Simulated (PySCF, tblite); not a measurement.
**C₆H₁₅BrSi: geometry, infrared bands and NMR shifts**

What infrared bands and NMR shifts should C₆H₁₅BrSi (`C[SiH](C)CCCCBr`) show?

The runs use tblite 0.8.0 and PySCF 2.14.0, with density-fitted response routines of our own; the level of theory stands in each step. All values are computed, except where a source is named. Atoms count from 0, in the outputs and in this text.

## 1. The starting structure

23 atoms, charge 0, multiplicity 1; geometry from: force field or distance geometry start.

Bonds of the start (Å): C0–Si1 1.85, Si1–C2 1.84, Si1–C3 1.89, C3–C4 1.53, C4–C5 1.53, C5–C6 1.53, C6–Br7 1.95, C0–H8 1.09, C0–H9 1.09, C0–H10 1.10, Si1–H11 1.50, C2–H12 1.09, C2–H13 1.10, C2–H14 1.11, C3–H15 1.11, C3–H16 1.09, C4–H17 1.10, C4–H18 1.10, C5–H19 1.10, C5–H20 1.09, C6–H21 1.09, C6–H22 1.11.

## 2. Geometry optimisation with GFN2-xTB

What the job is given:

```
{"job": {"kind": "relax", "xc": "GFN2-xTB", "basis": "xTB"}, "charge": 0, "multiplicity": 1}
C     -3.130600    -1.294000     0.046500
Si    -1.821500    -0.040700     0.440100
C     -2.186800     1.594600    -0.331800
C     -0.130500    -0.674800    -0.131900
C      1.062600     0.202600     0.255100
C      2.374700    -0.404900    -0.244800
C      3.561200     0.479700     0.126100
Br     5.218000    -0.323500    -0.510300
H     -2.922900    -2.255900     0.525900
H     -3.209800    -1.458100    -1.027700
H     -4.120600    -0.950400     0.395900
H     -1.767500     0.128700     1.924800
H     -1.449800     2.347200    -0.054100
H     -2.209100     1.515600    -1.428800
H     -3.175400     1.978400    -0.007100
H      0.010400    -1.679300     0.319900
H     -0.166500    -0.804600    -1.208600
H      0.939200     1.197300    -0.190400
H      1.106300     0.340900     1.342300
H      2.511400    -1.401900     0.199200
H      2.335800    -0.530200    -1.326400
H      3.493800     1.468700    -0.329400
H      3.672800     0.591400     1.225600
```

The run is started by

```bash
> OMP_NUM_THREADS=1 python probes_run.py task.json out
```

The driver reads the jobs from task.json and runs them one after another.

Log:

```text
step      E/eV     max force
  0    -715.50886    1.601
  1    -715.59046    0.518
  2    -715.60059    0.235
  3    -715.60943    0.305
  4    -715.61801    0.249
  5    -715.62285    0.171
  6    -715.62503    0.086
  7    -715.62605    0.076
  8    -715.62666    0.085
  9    -715.62715    0.062
 10    -715.62751    0.043
 11    -715.62774    0.035
 12    -715.62786    0.027
 13    -715.62791    0.015
 14    -715.62794    0.012
 15    -715.62798    0.022
 16    -715.62802    0.026
 17    -715.62807    0.019
 18    -715.62813    0.023
 19    -715.62820    0.024
 20    -715.62828    0.026
 21    -715.62835    0.022
 22    -715.62841    0.016
 23    -715.62845    0.015
 24    -715.62849    0.017
 25    -715.62853    0.019
 26    -715.62857    0.017
 27    -715.62862    0.014
 28    -715.62866    0.017
 29    -715.62869    0.015
 30    -715.62872    0.015
 31    -715.62874    0.010
```

Along the way:

| step | energy from step 0 (eV) | largest force (eV/Å) |
| --- | --- | --- |
| 0 | 0.0000 | 1.6009 |
| 1 | -0.0816 | 0.5176 |
| 2 | -0.0917 | 0.2354 |
| 3 | -0.1006 | 0.3046 |
| 4 | -0.1091 | 0.2493 |
| 5 | -0.1140 | 0.1713 |
| 6 | -0.1162 | 0.0859 |
| 7 | -0.1172 | 0.0758 |
| 8 | -0.1178 | 0.0846 |
| 9 | -0.1183 | 0.0618 |
| 10 | -0.1187 | 0.0433 |
| 11 | -0.1189 | 0.0351 |
| 12 | -0.1190 | 0.0275 |
| 13 | -0.1191 | 0.0153 |
| 14 | -0.1191 | 0.0117 |
| 15 | -0.1191 | 0.0222 |
| 16 | -0.1192 | 0.0256 |
| 17 | -0.1192 | 0.0193 |
| 18 | -0.1193 | 0.0228 |
| 19 | -0.1193 | 0.0236 |
| 20 | -0.1194 | 0.0259 |
| 21 | -0.1195 | 0.0224 |
| 22 | -0.1196 | 0.0158 |
| 23 | -0.1196 | 0.0149 |
| 24 | -0.1196 | 0.0172 |
| 25 | -0.1197 | 0.0187 |
| 26 | -0.1197 | 0.0175 |
| 27 | -0.1198 | 0.0145 |
| 28 | -0.1198 | 0.0169 |
| 29 | -0.1198 | 0.0149 |
| 30 | -0.1199 | 0.0150 |
| 31 | -0.1199 | 0.0101 |

Distances of close pairs at the start and the end, largest changes first:

```
   bond  before (Å)  after (Å)  change (Å)
 Si1–C2       1.845      1.903      +0.058
 C0–Si1       1.855      1.901      +0.046
 C2–H14       1.109      1.086      -0.023
 C6–H22       1.111      1.090      -0.021
Si1–H11       1.495      1.475      -0.020
 C0–H10       1.105      1.085      -0.019
 C3–H15       1.110      1.091      -0.019
 Si1–C3       1.894      1.911      +0.017
```

The final coordinates are the input of the step that follows.

## 3. Vibrational analysis with GFN2-xTB

What the job is given:

```
{"job": {"kind": "ir", "xc": "GFN2-xTB", "basis": "xTB"}, "charge": 0, "multiplicity": 1}
C     -3.149766    -1.303175     0.051642
Si    -1.805700    -0.034900     0.497318
C     -2.192613     1.632141    -0.334941
C     -0.124980    -0.703837    -0.119938
C      1.059084     0.185671     0.241552
C      2.380023    -0.411252    -0.245451
C      3.548107     0.478402     0.130719
Br     5.241840    -0.279393    -0.489746
H     -2.955139    -2.266958     0.511854
H     -3.208599    -1.458930    -1.022002
H     -4.126631    -0.971094     0.388315
H     -1.738187     0.147098     1.959728
H     -1.460303     2.389772    -0.072334
H     -2.201104     1.543969    -1.418168
H     -3.166795     2.003010    -0.030648
H      0.044857    -1.697393     0.298510
H     -0.151209    -0.829871    -1.204046
H      0.924903     1.173868    -0.203584
H      1.098351     0.315569     1.325470
H      2.517627    -1.401605     0.196078
H      2.348301    -0.532618    -1.331260
H      3.471263     1.462826    -0.329891
H      3.641916     0.585684     1.210901
```

Log:

```text
mode    cm-1     km/mol
  1      32.6      0.35
  2      38.2      4.25
  3      64.4      1.73
  4     100.1      0.22
  5     114.6      0.10
  6     121.5      1.81
  7     125.9      0.15
  8     134.2      0.59
  9     156.3      2.06
 10     198.6      2.40
 11     217.1      6.04
 12     331.8      4.04
 13     357.8      4.22
 14     617.3     63.50
 15     622.3     99.08
 16     635.6     14.80
 17     674.3     12.25
 18     729.9     39.87
 19     751.8      8.86
 20     760.3     10.10
 21     771.5      2.28
 22     798.5      0.56
 23     830.7    136.31
 24     834.7    119.60
 25     862.0     88.55
 26     865.6    260.11
 27    1003.9     20.57
 28    1056.1     10.78
 29    1072.1      1.46
 30    1079.1      2.53
 31    1096.4      7.57
 32    1208.7      5.33
 33    1227.4      1.99
 34    1248.0     65.23
 35    1274.2      0.08
 36    1288.0      2.52
 37    1321.7      5.13
 38    1361.5     18.44
 39    1374.0     15.14
 40    1376.5      7.66
 41    1446.9      0.86
 42    1481.8      0.67
 43    1486.1      0.35
 44    1488.0      0.44
 45    1489.6      0.11
 46    1493.3      0.44
 47    1494.5      0.98
 48    1499.6      0.46
 49    2158.3    333.84
 50    2958.6      0.17
 51    2966.0      3.73
 52    2975.0     79.89
 53    2977.5     18.40
 54    2980.5      5.85
 55    2985.9     48.02
 56    2995.1     29.72
 57    2996.9     34.68
 58    3030.7      9.93
 59    3035.7     47.74
 60    3040.9     34.88
 61    3043.3      6.89
 62    3046.8     34.13
 63    3050.1     40.55
```

The strongest bands and the atoms that carry them (share of the mass-weighted mode):

```
cm⁻¹  km/mol                                   atoms
 622    99.1                       H11 58 %, C6 15 %
 831   136.3     H8 21 %, Si1 15 %, H9 11 %, C0 10 %
 835   119.6   H12 28 %, H13 21 %, C2 13 %, Si1 11 %
 862    88.5                                        
 866   260.1            Si1 19 %, H10 17 %, H14 12 %
1248    65.2  H21 23 %, H22 18 %, H15 15 %, H16 14 %
2158   333.8                                H11 97 %
2975    79.9            H18 32 %, H19 22 %, H16 21 %
```

## 4. Nuclear shieldings: PBE0/pcSseg-1

The job, as its differences from that of step 3:

```diff
@@ -1,2 +1,2 @@
-{"job": {"kind": "ir", "xc": "GFN2-xTB", "basis": "xTB"}, "charge": 0, "multiplicity": 1}
+{"job": {"kind": "nmr", "xc": "PBE0", "basis": "pcSseg-1"}, "charge": 0, "multiplicity": 1}
 C     -3.149766    -1.303175     0.051642
```

Level: GIAO PBE0/pcSseg-1 NMR shielding, non-relativistic, gas phase.

Log:

```text
coarse grid: 81904 points
cycle   1  E = -3100.2385932907  dE = -8.150e-01  |g| = 8.423e-01  |ddm| = 4.145e+00
cycle   2  E = -3100.2300792334  dE =  8.514e-03  |g| = 6.426e-01  |ddm| = 9.116e-01
cycle   3  E = -3100.3119804154  dE = -8.190e-02  |g| = 1.422e-01  |ddm| = 6.087e-01
cycle   4  E = -3100.3170880853  dE = -5.108e-03  |g| = 2.250e-02  |ddm| = 1.461e-01
cycle   5  E = -3100.3171718391  dE = -8.375e-05  |g| = 7.331e-03  |ddm| = 2.490e-02
cycle   6  E = -3100.3171855703  dE = -1.373e-05  |g| = 1.065e-03  |ddm| = 7.188e-03
cycle   7  E = -3100.3171858113  dE = -2.410e-07  |g| = 3.101e-04  |ddm| = 1.294e-03
final grid: 172832 points
cycle   8  E = -3100.3171506631  dE = -5.302e-08  |g| = 3.628e-04  |ddm| = 2.042e-03
cycle   9  E = -3100.3171506434  dE =  1.968e-08  |g| = 4.511e-04  |ddm| = 7.140e-04
cycle  10  E = -3100.3171506926  dE = -4.922e-08  |g| = 6.000e-05  |ddm| = 4.087e-04
cycle  11  E = -3100.3171506933  dE = -6.530e-10  |g| = 5.122e-06  |ddm| = 5.771e-05
converged SCF energy = -3100.3171506933

GIAO shielding tensors (ppm)
atom      isotropic    diamagn.    paramagn.     s11        s22        s33       span
  0 C      189.918     252.792     -62.875    185.339    189.860    194.553      9.214
  1 Si     365.551     881.820    -516.269    338.609    370.453    387.591     48.982
  2 C      191.585     254.540     -62.955    188.510    192.404    193.843      5.333
  3 C      167.290     255.734     -88.445    155.025    161.366    185.477     30.452
  4 C      158.198     252.110     -93.912    143.629    155.790    175.174     31.545
  5 C      141.715     247.563    -105.848    111.716    135.257    178.172     66.456
  6 C      142.000     242.716    -100.716    108.818    143.509    173.672     64.853
  7 Br    2305.395    3119.169    -813.774   1800.408   2077.988   3037.789   1237.381
  8 H       31.605      30.621       0.984     26.675     29.310     38.831     12.156
  9 H       31.681      31.137       0.544     27.483     29.693     37.867     10.383
 10 H       31.617      28.159       3.458     26.762     28.629     39.459     12.696
 11 H       27.387      31.084      -3.697     24.358     25.874     31.929      7.570
 12 H       31.495      33.141      -1.647     26.129     30.261     38.095     11.966
 13 H       31.812      32.398      -0.586     27.968     29.257     38.211     10.244
 14 H       31.606      29.242       2.364     26.804     28.527     39.486     12.682
 15 H       31.049      35.036      -3.987     25.513     31.991     35.642     10.129
 16 H       31.168      35.672      -4.505     26.549     31.753     35.200      8.651
 17 H       30.570      36.039      -5.468     24.141     32.797     34.772     10.632
 18 H       30.594      35.093      -4.500     24.853     32.633     34.295      9.442
 19 H       29.892      31.316      -1.424     24.470     32.123     33.083      8.613
 20 H       29.897      31.510      -1.613     24.559     31.987     33.144      8.585
 21 H       28.335      27.555       0.780     20.964     29.391     34.649     13.685
 22 H       28.329      27.363       0.965     21.010     29.437     34.539     13.530
```

Wall time 70 s (1 thread of Arm Neoverse V1, shared host); peak memory 1.1 GiB.

The references, computed at this level on geometries of the same kind, shield at (ppm): ¹H TMS 31.72, ¹³C TMS 186.9, ²⁹Si TMS 349.2, ⁷⁹Br HBr 2622. Their shielding less the atom's gives the shift. The references are single molecules in the gas phase. Atoms listed in one row are averaged.

```csv
atoms,environment,σ (ppm),δ (ppm),δ scaled to CDCl3
C5,sp3 CH2,141.7,45.2,42.2
C6,sp3 CH2 bonded to Br,142.0,44.9,27.1
C4,sp3 CH2,158.2,28.7,26.1
C3,sp3 CH2 bonded to Si,167.3,19.6,17.2
"C0, C2",methyl carbon bonded to Si,190.8,-3.8,-5.6
H11,hydrogen on a silicon bonded to 3 C,27.39,4.33,–
"H21, H22",hydrogen on an sp3 CH2 bonded to Br,28.33,3.39,3.30
"H19, H20",hydrogen on an sp3 CH2,29.89,1.82,1.82
"H17, H18",hydrogen on an sp3 CH2,30.58,1.14,1.18
"H15, H16",hydrogen on an sp3 CH2 bonded to Si,31.11,0.61,0.68
"H8, H9, H10, H12, H13, H14",hydrogen on a methyl carbon bonded to Si,31.64,0.08,0.18
Si1,"silicon bonded to 3 C, H",365.6,-16.4,–
Br7,bromine bonded to C,2305,317,–
```

The scaled column applies a straight-line fit of computed shieldings to shifts measured in CDCl3, with any fitted terms for Cl, Br or S neighbours (root-mean-square error 0.16 ppm for H, 1.9 ppm for C).

Charges from the same density, by scheme (e):

| atoms | Mulliken | IAO | Hirshfeld | ESP fit |
| --- | --- | --- | --- | --- |
| C0, C2 | -0.63 | -0.72 | -0.22 | -0.75 |
| Si1 | 0.80 | 0.93 | 0.38 | 0.89 |
| C3 | -0.52 | -0.54 | -0.16 | -0.47 |
| C4 | -0.27 | -0.24 | -0.06 | 0.18 |
| C5 | -0.21 | -0.25 | -0.07 | 0.23 |
| C6 | -0.18 | -0.28 | -0.04 | -0.60 |
| Br7 | -0.19 | -0.09 | -0.07 | -0.11 |

Mayer bond orders: C0–Si1 0.96, Si1–C2 0.96, Si1–C3 0.89, C3–C4 1.04, C4–C5 1.03, C5–C6 1.02, C6–Br7 1.01.

The fields below are evaluated on a grid from the run's orbitals.

Frontier orbitals at PBE0/pcSseg-1, with the share of their density that lies nearest to each atom:

```csv
orbital,energy (eV),lies on
HOMO,-7.66,Br7 70 %
LUMO,0.20,"Br7 42 %; C6 28 %; H21, H22 about 8 % each"
```

ELF in a plane through or near 12 of the atoms.

Ten even steps from ' ' (0.00) to '@' (1.00):
```
                                                        
                                                        
                                                        
                            ..%%%%::  ::..              
                            ++@@@@****@@@@..            
            ..##**    ::::  --@@@@##@@@@@@==            
            ++@@@@::  @@@@==  ##%%==%%@@@@--            
      ::::  ++@@@@--..@@@@%%  ::##==**##==              
    ==##**::==%%%%::..%%@@**  ::##@@##..                
  ..**%%##**##::==####++..##++##    --::..==--          
  ::**%%::::##++@@++**%%++@@++@@....##**##@@@@..        
  ..++%%::::**::======++++==--%%++**%%::@@@@@@::        
    --##%%%%**  **@@@@..::@@@@++..--**==**%%**          
    ::++%%%%++  ##@@@@..--@@@@**  ..%%%%++::..          
      ::==++..  --@@%%  ::@@@@==  ::@@@@##..            
                  --..    ++**    ..%%@@**              
                                    ..::                
                                                        
                                                        
                                                        
```
The map spans 15.6 Å across and 10.1 Å up, centred on the molecule. Atoms in the plane (x, y in Å): C0 (3.2, -1.2), C2 (2.1, 1.7), C3 (0.2, -0.7), C4 (-1.1, 0.1), C5 (-2.4, -0.5), C6 (-3.6, 0.3), H12 (1.3, 2.5), H14 (3.1, 2.1), H15 (0.0, -1.7), H17 (-1.0, 1.1), H19 (-2.4, -1.5), H21 (-3.5, 1.3).

On the surface of density 0.002 e/bohr³ the electrostatic potential runs from -0.77 V near Br7 to 0.91 V near H21.

## 5. Results

| quantity | value |
| --- | --- |
| strongest single infrared mode (GFN2-xTB) | 2158 cm⁻¹, 334 km/mol |
| zero-point energy (GFN2-xTB) | 121.3 kcal/mol |
| ¹³C shifts against TMS (PBE0/pcSseg-1, means over atoms taken as alike) | 45.2, 44.9, 28.7, 19.6, -3.8 ppm |
| ¹H shifts against TMS (PBE0/pcSseg-1, means over atoms taken as alike) | 4.33, 3.39, 1.82, 1.14, 0.61, 0.08 ppm |
| ²⁹Si shifts against TMS (PBE0/pcSseg-1) | -16.4 ppm |
| ⁷⁹Br shifts against HBr (PBE0/pcSseg-1) | 317 ppm |
| surface potential, least and greatest | -0.77 V and 0.91 V |

In words: Over 31 steps the energy fell by 0.120 eV; of the close pairs, Si1–C2 changed most, 1.845 to 1.903 Å. All 63 modes are real, so the xTB geometry is a minimum. The strongest single mode, at 2158 cm⁻¹, moves mainly H11. GFN2-xTB is a fitted tight-binding method: band positions and strengths are rough. Its intensities can rank the bands wrongly. C6 stands next to heavy halogen, whose spin-orbit shielding this run leaves out, so the computed shift lies too far downfield, most of all for carbon beside Br or I. At PBE0/pcSseg-1: Shielding is most anisotropic at Br7 (span 1237 ppm, paramagnetic term -814 ppm). Spin-orbit coupling is left out, which matters for shieldings and couplings at and beside the heavy atoms.
